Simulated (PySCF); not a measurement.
# RhBr₆ (-3): ligand-field states, spin distribution

Aim: compute the ligand-field states, spin distribution of RhBr₆ (-3).

Computed with PySCF 2.14.0 and routines of our own; the level stands in each step. Atoms count from 0.

## (1) The starting structure

7 atoms, charge -3, states of the metal's open shell are computed; geometry from: model start, shaken.

## (2) Relaxing the molecule at PBE0-D3(BJ)/def2-SVP

Job settings and geometry (Å):

```
{"job": {"xc": "PBE0", "basis": "def2-SVP", "d3": "d3bj", "grid": 1, "maxiter": 45, "solvent": "water", "kind": "geom"}, "charge": -3, "metal": "Rh", "open_shell": "d6"}
Rh     0.000020     0.004480    -0.004110
Br    -0.013360    -0.006820     2.510130
Br     0.000900     0.020100    -2.532380
Br     2.515690     0.007350     0.005350
Br    -2.523420    -0.013960    -0.000440
Br     0.010430     2.504840    -0.006860
Br    -0.028520    -2.544340    -0.027630
```

On the command line:

```console
$ OMP_NUM_THREADS=1 python lf_run.py task.json out
```

The driver reads the jobs from task.json and runs them one after another.

Output:

```text
step   0  E = -15552.55377336  max force = 0.005060
step   1  E = -15552.55393638  max force = 0.002507
step   2  E = -15552.55405402  max force = 0.000814
step   3  E = -15552.55280031  max force = 0.015954
step   4  E = -15552.55424590  max force = 0.008219
step   5  E = -15552.55454880  max force = 0.008262
step   6  E = -15552.55503408  max force = 0.002004
step   7  E = -15552.55515834  max force = 0.001843
step   8  E = -15552.55518382  max force = 0.001359
step   9  E = -15552.55516936  max force = 0.001890
step  10  E = -15552.55487237  max force = 0.005589
step  11  E = -15552.55494220  max force = 0.005331
step  12  E = -15552.55501602  max force = 0.004867
step  13  E = -15552.55515382  max force = 0.003002
step  14  E = -15552.55523463  max force = 0.000505
step  15  E = -15552.55524288  max force = 0.000469
step  16  E = -15552.55524235  max force = 0.000435
optimisation converged
```

It took 12 min on 1 thread of AMD EPYC 9R45, shared host; peak memory 1.6 GiB.

Step by step: (the energy doesn't fall at every step)

```csv
step,energy from step 0 (eV),largest force component (eV/Å)
0,0.0000,0.2602
1,-0.0044,0.1289
2,-0.0076,0.0419
3,0.0265,0.8204
4,-0.0129,0.4226
5,-0.0211,0.4248
6,-0.0343,0.1030
7,-0.0377,0.0948
8,-0.0384,0.0699
9,-0.0380,0.0972
10,-0.0299,0.2874
11,-0.0318,0.2741
12,-0.0338,0.2503
13,-0.0376,0.1544
14,-0.0398,0.0260
15,-0.0400,0.0241
16,-0.0400,0.0224
```

Distances of close pairs at the start and the end, largest changes first:

```csv
bond,before (Å),after (Å),change (Å)
Rh0–Br5,2.500,2.525,+0.025
Rh0–Br6,2.549,2.524,-0.025
Rh0–Br1,2.514,2.525,+0.011
Rh0–Br3,2.516,2.525,+0.010
Rh0–Br2,2.528,2.525,-0.004
Rh0–Br4,2.524,2.525,+0.002
```

Final coordinates:

```
Rh   -0.0057   -0.0043   -0.0081
Br   -0.2917   -0.3158    2.4811
Br    0.2808    0.3072   -2.4970
Br    2.4888   -0.3050    0.2472
Br   -2.4997    0.2969   -0.2630
Br    0.2668    2.4838    0.3281
Br   -0.2775   -2.4911   -0.3443
```

```csv
at the end point,value
point group (found at 0.08 Å tolerance),Oh
"rotational constants (GHz, main isotopes)","0.251, 0.251, 0.251"
```

## (3) Ligand-field states: state-averaged CASSCF in water

Job settings and geometry (Å):

```
{"job": {"kind": "lf", "basis": {"metal": "x2c-TZVPall", "ligand": "x2c-SVPall"}, "nevpt": true, "solvent": "water"}, "charge": -3, "metal": "Rh", "open_shell": "d6"}
Rh     0.000000     0.000000     0.000000
Br     2.524915     0.000000    -0.000000
Br    -2.524915    -0.000000     0.000000
Br    -0.000000     2.524915    -0.000000
Br     0.000000    -2.524915     0.000000
Br     0.000000    -0.000000     2.524915
Br    -0.000000     0.000000    -2.524915
```

Level: state-averaged CASSCF of the metal d shell, SC-NEVPT2 on the averaged canonical orbitals, state-interaction spin-orbit coupling.

Output:

```text
basis functions 255, electrons 258, active (6e, 5o)
stage 1: DIIS on the effective Fock matrix, level shift 0.30
cycle   1  E = -20401.7069505861  dE = -2.040e+04  max|g| = 1.716e+00
cycle   2  E = -20404.7167450176  dE = -3.010e+00  max|g| = 1.068e+00
cycle   3  E = -20405.5773145058  dE = -8.606e-01  max|g| = 4.082e-01
cycle   4  E = -20405.5948533227  dE = -1.754e-02  max|g| = 2.260e-01
cycle   5  E = -20405.6387256163  dE = -4.387e-02  max|g| = 1.070e-01
cycle   6  E = -20405.6588218940  dE = -2.010e-02  max|g| = 2.342e-02
cycle   7  E = -20405.6613171371  dE = -2.495e-03  max|g| = 1.365e-02
cycle   8  E = -20405.6618626280  dE = -5.455e-04  max|g| = 5.387e-03
cycle   9  E = -20405.6620313062  dE = -1.687e-04  max|g| = 3.839e-03
cycle  10  E = -20405.6620915055  dE = -6.020e-05  max|g| = 2.419e-03
cycle  11  E = -20405.6621009059  dE = -9.400e-06  max|g| = 2.445e-03
cycle  12  E = -20405.6621167852  dE = -1.588e-05  max|g| = 9.690e-04
cycle  13  E = -20405.6621080588  dE =  8.726e-06  max|g| = 1.882e-03
cycle  14  E = -20405.6620932137  dE =  1.485e-05  max|g| = 2.945e-03
cycle  15  E = -20405.6620707417  dE =  2.247e-05  max|g| = 4.201e-03
cycle  16  E = -20405.6620333479  dE =  3.739e-05  max|g| = 5.506e-03
cycle  17  E = -20405.6619684761  dE =  6.487e-05  max|g| = 7.243e-03
cycle  18  E = -20405.6618537104  dE =  1.148e-04  max|g| = 9.595e-03
cycle  19  E = -20405.6616801709  dE =  1.735e-04  max|g| = 1.236e-02
cycle  20  E = -20405.6613781097  dE =  3.021e-04  max|g| = 1.613e-02
cycle  21  E = -20405.6608775530  dE =  5.006e-04  max|g| = 2.035e-02
stage 2: quasi-Newton rotations from the point of smallest gradient
cycle  23  E = -20405.6621188777  dE = -2.093e-06  max|g| = 2.015e-03
cycle  24  E = -20405.6621233973  dE = -4.520e-06  max|g| = 2.850e-04
cycle  25  E = -20405.6621234871  dE = -8.971e-08  max|g| = 9.243e-05
cycle  26  E = -20405.6621234955  dE = -8.433e-09  max|g| = 1.627e-05
cycle  27  E = -20405.6621234959  dE = -3.965e-10  max|g| = 4.824e-06
converged average energy = -20405.6621234959

 mult deg   label        CASSCF/cm-1   NEVPT2/cm-1
   1   1   1A1g                0.0           0.0
   3   3   3T1g             6427.4       21631.1
   3   3   3T2g            10468.3       25761.9
   1   3   1T1g            11611.8       26435.2
   1   3   1T2g            19041.9       34081.6
   5   3   5T2g             8659.4       35322.6
   3   3   3T1g            20693.3       45212.0
   3   3   3T2g            21727.8       46207.1
   3   3   3T2g            26101.4       48992.9
   3   3   3T1g            25359.5       50282.7
   3   2   3Eg             25846.6       50760.5
   1   3   1T2g            28024.2       51366.4
   1   2   1Eg             28462.1       52665.9
   1   1   1A1g            29726.4       53865.7
   1   3   1T2g            33920.7       56071.2
   1   3   1T1g            33458.3       57127.4
   1   1   1A2g            34143.8       57479.5
   3   3   3T1g            36013.1       57605.3
   5   2   5Eg             25679.8       58209.3
   3   1   3A2g            35959.8       62048.2
   1   2   1Eg             41571.1       63993.5
   1   3   1T2g            43260.5       66580.6
   3   2   3Eg             38819.2       68483.6
   3   3   3T1g            42788.9       72161.8
   1   2   1Eg             47122.4       72427.7
   3   3   3T2g            43322.1       73214.1
   3   1   3A1g            43803.1       73698.2
   3   2   3Eg             46130.6       74728.5
   1   3   1T2g            50507.2       76246.8
   3   1   3A2g            52172.3       76424.5
   1   1   1A1g            49878.8       76849.1
   1   1   1A2g            49550.9       77609.7
   1   3   1T1g            51826.5       79151.0
   1   2   1Eg             63637.0       81425.0
   3   3   3T2g            58771.6       83852.9
   1   1   1A1g            64921.2       83937.3
   3   3   3T1g            58920.2       84982.7
   1   3   1T1g            64806.5       88495.3
   1   3   1T2g            63540.3       90582.9
   3   3   3T1g            68137.5       96650.4
   1   3   1T2g            83387.9      105204.3
   1   2   1Eg             78224.6      105508.8
   1   1   1A1g            99766.5      115658.0

spin-orbit levels / cm-1
      0.00  x1  1A1g 0.99
  21034.59  x2  3T1g 0.94 3T2g 0.05
  21151.26  x3  3T1g 0.98
  21910.56  x3  3T1g 0.93 3T2g 0.04
  22544.70  x1  3T1g 0.98
  24934.42  x3  3T2g 0.69 1T1g 0.24 3T1g 0.06
  25615.90  x2  3T2g 0.94 3T1g 0.05
  26322.94  x3  3T2g 0.98
  26712.04  x1  3T2g 1.00
  27138.66  x3  1T1g 0.74 3T2g 0.26
  34154.51  x3  1T2g 0.98
  34455.24  x3  5T2g 0.99
  35186.20  x3  5T2g 0.99
  35190.33  x2  5T2g 0.99
  36107.76  x3  5T2g 0.99
  36118.63  x3  5T2g 0.99
  36132.23  x1  5T2g 0.98
  44703.67  x2  3T1g 0.77 3T2g 0.20
  45109.99  x3  3T1g 0.88 3T2g 0.12
  45222.76  x3  3T1g 0.85 3T2g 0.13
  45326.39  x1  3T1g 0.97
  46243.42  x1  3T2g 0.96 3T2g 0.04
  46287.22  x3  3T2g 0.84 3T1g 0.11
  46460.95  x3  3T2g 0.85 3T1g 0.13
  46630.81  x2  3T2g 0.77 3T1g 0.21
  48756.44  x2  3T2g 0.83 3T1g 0.11
```

It took 56 s on 1 thread of AMD EPYC 9R45, shared host; peak memory 1.4 GiB.

Warnings kept with the result: strongly covalent, metal-shell active space is small for this complex.

From this job:

```csv
quantity,value
spin-orbit constant ζ,944 cm⁻¹
```

Powder susceptibility:

```csv
T (K),χT (cm³ K/mol),μ(eff)
2,0.000,0.03
5,0.000,0.05
10,0.001,0.07
20,0.001,0.10
30,0.002,0.13
50,0.003,0.16
75,0.005,0.20
100,0.007,0.23
150,0.010,0.28
200,0.013,0.33
250,0.017,0.36
300,0.020,0.40
```

Orbitals, density, ELF and potential are computed afterwards from the orbital file.

## (4) Spin distribution: unrestricted DFT, spin states

Job settings and geometry (Å):

```
{"job": {"kind": "spin", "xc": "TPSSh"}, "charge": -3, "metal": "Rh", "open_shell": "d6"}
Rh     0.000000     0.000000     0.000000
Br     2.524915     0.000000    -0.000000
Br    -2.524915    -0.000000     0.000000
Br    -0.000000     2.524915    -0.000000
Br     0.000000    -2.524915     0.000000
Br     0.000000    -0.000000     2.524915
Br    -0.000000     0.000000    -2.524915
```

With the program's defaults for keys left out, this is: unrestricted DFT energies of the spin multiplicities at one geometry, beside CASSCF and NEVPT2 of the metal shell.

Output:

```text
multiplicity 5
final grid: 92672 points
cycle   1  E = -20418.3543315704  dE =  1.358e-02  |g| = 5.351e-01  |ddm| = 8.077e-01
cycle   2  E = -20417.5905679744  dE =  7.638e-01  |g| = 1.477e+00  |ddm| = 1.503e+00
cycle   3  E = -20418.4514797642  dE = -8.609e-01  |g| = 1.055e-01  |ddm| = 1.167e+00
cycle   4  E = -20418.4525164181  dE = -1.037e-03  |g| = 3.776e-02  |ddm| = 8.322e-02
cycle   5  E = -20418.4529126470  dE = -3.962e-04  |g| = 9.156e-03  |ddm| = 4.419e-02
cycle   6  E = -20418.4529504237  dE = -3.778e-05  |g| = 2.738e-03  |ddm| = 1.379e-02
cycle   7  E = -20418.4529558894  dE = -5.466e-06  |g| = 1.754e-03  |ddm| = 6.395e-03
cycle   8  E = -20418.4529626482  dE = -6.759e-06  |g| = 7.921e-04  |ddm| = 7.581e-03
cycle   9  E = -20418.4529667147  dE = -4.067e-06  |g| = 7.430e-04  |ddm| = 5.322e-03
cycle  10  E = -20418.4529753155  dE = -8.601e-06  |g| = 7.351e-04  |ddm| = 1.150e-02
cycle  11  E = -20418.4530121137  dE = -3.680e-05  |g| = 7.889e-04  |ddm| = 5.292e-02
cycle  12  E = -20418.4530007317  dE =  1.138e-05  |g| = 6.766e-04  |ddm| = 1.728e-02
cycle  13  E = -20418.4530512312  dE = -5.050e-05  |g| = 9.001e-03  |ddm| = 2.356e-01
cycle  14  E = -20418.4530627776  dE = -1.155e-05  |g| = 1.584e-03  |ddm| = 1.265e-01
cycle  15  E = -20418.4530744725  dE = -1.169e-05  |g| = 1.847e-03  |ddm| = 2.961e-02
cycle  16  E = -20418.4530667868  dE =  7.686e-06  |g| = 7.825e-04  |ddm| = 2.407e-02
cycle  17  E = -20418.4530803439  dE = -1.356e-05  |g| = 4.855e-04  |ddm| = 3.338e-02
cycle  18  E = -20418.4530985835  dE = -1.824e-05  |g| = 3.067e-03  |ddm| = 9.091e-02
cycle  19  E = -20418.4531068235  dE = -8.240e-06  |g| = 1.771e-03  |ddm| = 2.576e-02
cycle  20  E = -20418.4531114527  dE = -4.629e-06  |g| = 6.025e-04  |ddm| = 2.310e-02
cycle  21  E = -20418.4531133126  dE = -1.860e-06  |g| = 2.983e-04  |ddm| = 1.834e-02
cycle  22  E = -20418.4531149056  dE = -1.593e-06  |g| = 8.718e-04  |ddm| = 3.547e-02
cycle  23  E = -20418.4531150189  dE = -1.133e-07  |g| = 2.452e-04  |ddm| = 8.302e-03
converged SCF energy = -20418.4531150189
multiplicity 3
final grid: 92672 points
cycle   1  E = -20418.4919657112  dE = -8.007e-02  |g| = 2.552e-01  |ddm| = 7.283e-01
cycle   2  E = -20418.4944959114  dE = -2.530e-03  |g| = 1.824e-01  |ddm| = 2.432e-01
cycle   3  E = -20418.4961097098  dE = -1.614e-03  |g| = 1.056e-01  |ddm| = 1.959e-01
cycle   4  E = -20418.4998056318  dE = -3.696e-03  |g| = 3.033e-02  |ddm| = 8.399e-02
cycle   5  E = -20418.5001953163  dE = -3.897e-04  |g| = 6.773e-03  |ddm| = 3.771e-02
cycle   6  E = -20418.5002890542  dE = -9.374e-05  |g| = 5.179e-03  |ddm| = 4.368e-02
cycle   7  E = -20418.5003993898  dE = -1.103e-04  |g| = 2.676e-03  |ddm| = 5.520e-02
cycle   8  E = -20418.5004944076  dE = -9.502e-05  |g| = 1.953e-03  |ddm| = 7.371e-02
cycle   9  E = -20418.5005224738  dE = -2.807e-05  |g| = 1.189e-03  |ddm| = 2.818e-02
cycle  10  E = -20418.5005394611  dE = -1.699e-05  |g| = 1.141e-03  |ddm| = 1.527e-02
cycle  11  E = -20418.5005590953  dE = -1.963e-05  |g| = 8.676e-04  |ddm| = 2.147e-02
cycle  12  E = -20418.5005817089  dE = -2.261e-05  |g| = 5.003e-04  |ddm| = 3.683e-02
cycle  13  E = -20418.5005872953  dE = -5.586e-06  |g| = 3.236e-04  |ddm| = 2.031e-02
cycle  14  E = -20418.5005888780  dE = -1.583e-06  |g| = 2.068e-04  |ddm| = 1.329e-02
cycle  15  E = -20418.5005889729  dE = -9.489e-08  |g| = 7.086e-05  |ddm| = 2.011e-03
converged SCF energy = -20418.5005889729
multiplicity 1
final grid: 92672 points
cycle   1  E = -20418.4727846894  dE = -2.716e-03  |g| = 5.509e-01  |ddm| = 7.279e-01
cycle   2  E = -20417.2307811731  dE =  1.242e+00  |g| = 1.993e+00  |ddm| = 1.421e+00
cycle   3  E = -20418.5537648649  dE = -1.323e+00  |g| = 1.446e-01  |ddm| = 1.205e+00
cycle   4  E = -20418.5586141150  dE = -4.849e-03  |g| = 3.417e-02  |ddm| = 1.004e-01
cycle   5  E = -20418.5589434067  dE = -3.293e-04  |g| = 4.080e-03  |ddm| = 3.152e-02
cycle   6  E = -20418.5589494916  dE = -6.085e-06  |g| = 1.382e-03  |ddm| = 6.915e-03
cycle   7  E = -20418.5589502516  dE = -7.601e-07  |g| = 1.054e-04  |ddm| = 9.464e-04
converged SCF energy = -20418.5589502516
```

It took 3.2 min on 1 thread of AMD EPYC 9R45, shared host; peak memory 1.4 GiB.

## (5) Spin distribution: unrestricted DFT, spin states

The job, as its differences from that of step 4:

```diff
@@ -1,2 +1,2 @@
-{"job": {"kind": "spin", "xc": "TPSSh"}, "charge": -3, "metal": "Rh", "open_shell": "d6"}
+{"job": {"kind": "spin", "xc": "B3LYP"}, "charge": -3, "metal": "Rh", "open_shell": "d6"}
 Rh     0.000000     0.000000     0.000000
```

Method: unrestricted DFT energies of the spin multiplicities at one geometry, beside CASSCF and NEVPT2 of the metal shell.

Output:

```text
multiplicity 5
final grid: 92672 points
cycle   1  E = -20419.0724324398  dE = -3.529e-02  |g| = 3.818e-01  |ddm| = 8.469e-01
cycle   2  E = -20418.7505756670  dE =  3.219e-01  |g| = 9.739e-01  |ddm| = 1.012e+00
cycle   3  E = -20419.1198832833  dE = -3.693e-01  |g| = 8.874e-02  |ddm| = 7.721e-01
cycle   4  E = -20419.1212101566  dE = -1.327e-03  |g| = 1.241e-02  |ddm| = 4.400e-02
cycle   5  E = -20419.1212363709  dE = -2.621e-05  |g| = 5.784e-03  |ddm| = 1.813e-02
cycle   6  E = -20419.1212513346  dE = -1.496e-05  |g| = 7.873e-04  |ddm| = 7.197e-03
cycle   7  E = -20419.1212535714  dE = -2.237e-06  |g| = 6.400e-04  |ddm| = 3.002e-03
cycle   8  E = -20419.1212562036  dE = -2.632e-06  |g| = 5.350e-04  |ddm| = 3.567e-03
cycle   9  E = -20419.1212587043  dE = -2.501e-06  |g| = 5.108e-04  |ddm| = 3.472e-03
cycle  10  E = -20419.1212618026  dE = -3.098e-06  |g| = 5.082e-04  |ddm| = 4.345e-03
cycle  11  E = -20419.1212710886  dE = -9.286e-06  |g| = 5.055e-04  |ddm| = 1.319e-02
cycle  12  E = -20419.1213016999  dE = -3.061e-05  |g| = 5.701e-04  |ddm| = 4.591e-02
cycle  13  E = -20419.1212991489  dE =  2.551e-06  |g| = 5.409e-04  |ddm| = 4.032e-03
cycle  14  E = -20419.1213192533  dE = -2.010e-05  |g| = 8.052e-04  |ddm| = 3.306e-02
cycle  15  E = -20419.1212912940  dE =  2.796e-05  |g| = 8.093e-04  |ddm| = 4.488e-02
cycle  16  E = -20419.1213712644  dE = -7.997e-05  |g| = 3.862e-03  |ddm| = 1.781e-01
cycle  17  E = -20419.1213670493  dE =  4.215e-06  |g| = 2.314e-03  |ddm| = 3.034e-02
cycle  18  E = -20419.1213798449  dE = -1.280e-05  |g| = 1.853e-03  |ddm| = 3.188e-02
cycle  19  E = -20419.1213965922  dE = -1.675e-05  |g| = 2.572e-03  |ddm| = 7.375e-02
cycle  20  E = -20419.1214013732  dE = -4.781e-06  |g| = 9.285e-04  |ddm| = 4.738e-03
cycle  21  E = -20419.1214016979  dE = -3.248e-07  |g| = 1.595e-03  |ddm| = 8.480e-03
cycle  22  E = -20419.1214070322  dE = -5.334e-06  |g| = 2.510e-03  |ddm| = 6.448e-02
cycle  23  E = -20419.1214066272  dE =  4.050e-07  |g| = 2.613e-03  |ddm| = 5.420e-04
cycle  24  E = -20419.1214121131  dE = -5.486e-06  |g| = 8.174e-05  |ddm| = 1.083e-02
cycle  25  E = -20419.1214125289  dE = -4.158e-07  |g| = 1.584e-04  |ddm| = 6.683e-03
converged SCF energy = -20419.1214125289
multiplicity 3
final grid: 92672 points
cycle   1  E = -20419.1621282665  dE = -8.133e-02  |g| = 2.151e-01  |ddm| = 8.086e-01
cycle   2  E = -20419.1574336993  dE =  4.695e-03  |g| = 2.127e-01  |ddm| = 2.115e-01
cycle   3  E = -20419.1528571559  dE =  4.577e-03  |g| = 2.075e-01  |ddm| = 2.448e-01
cycle   4  E = -20419.1686692348  dE = -1.581e-02  |g| = 1.553e-02  |ddm| = 1.454e-01
cycle   5  E = -20419.1688677742  dE = -1.985e-04  |g| = 5.831e-03  |ddm| = 3.670e-02
cycle   6  E = -20419.1690363320  dE = -1.686e-04  |g| = 4.613e-03  |ddm| = 4.956e-02
cycle   7  E = -20419.1691909553  dE = -1.546e-04  |g| = 3.306e-03  |ddm| = 5.168e-02
cycle   8  E = -20419.1694274219  dE = -2.365e-04  |g| = 2.922e-03  |ddm| = 1.173e-01
cycle   9  E = -20419.1694883203  dE = -6.090e-05  |g| = 1.292e-03  |ddm| = 4.702e-02
cycle  10  E = -20419.1695151772  dE = -2.686e-05  |g| = 9.712e-04  |ddm| = 2.417e-02
cycle  11  E = -20419.1695361057  dE = -2.093e-05  |g| = 9.669e-04  |ddm| = 2.381e-02
cycle  12  E = -20419.1695461579  dE = -1.005e-05  |g| = 6.980e-04  |ddm| = 9.971e-03
cycle  13  E = -20419.1695668073  dE = -2.065e-05  |g| = 4.555e-04  |ddm| = 3.030e-02
cycle  14  E = -20419.1695739197  dE = -7.112e-06  |g| = 3.814e-04  |ddm| = 2.511e-02
cycle  15  E = -20419.1695741668  dE = -2.471e-07  |g| = 1.274e-04  |ddm| = 3.925e-03
converged SCF energy = -20419.1695741668
multiplicity 1
final grid: 92672 points
cycle   1  E = -20419.1488264189  dE = -1.148e-02  |g| = 5.144e-01  |ddm| = 8.514e-01
cycle   2  E = -20418.1915774301  dE =  9.572e-01  |g| = 1.777e+00  |ddm| = 1.303e+00
cycle   3  E = -20419.2259387247  dE = -1.034e+00  |g| = 8.446e-02  |ddm| = 1.061e+00
cycle   4  E = -20419.2274609393  dE = -1.522e-03  |g| = 2.275e-02  |ddm| = 5.228e-02
cycle   5  E = -20419.2275911644  dE = -1.302e-04  |g| = 3.812e-03  |ddm| = 1.809e-02
cycle   6  E = -20419.2275952708  dE = -4.106e-06  |g| = 1.085e-03  |ddm| = 5.230e-03
cycle   7  E = -20419.2275957084  dE = -4.376e-07  |g| = 9.991e-05  |ddm| = 8.054e-04
converged SCF energy = -20419.2275957084
```

Wall time 2.9 min (1 thread of AMD EPYC 9R45, shared host); peak memory 1.4 GiB.

(Part 1 of 2 ends here.)
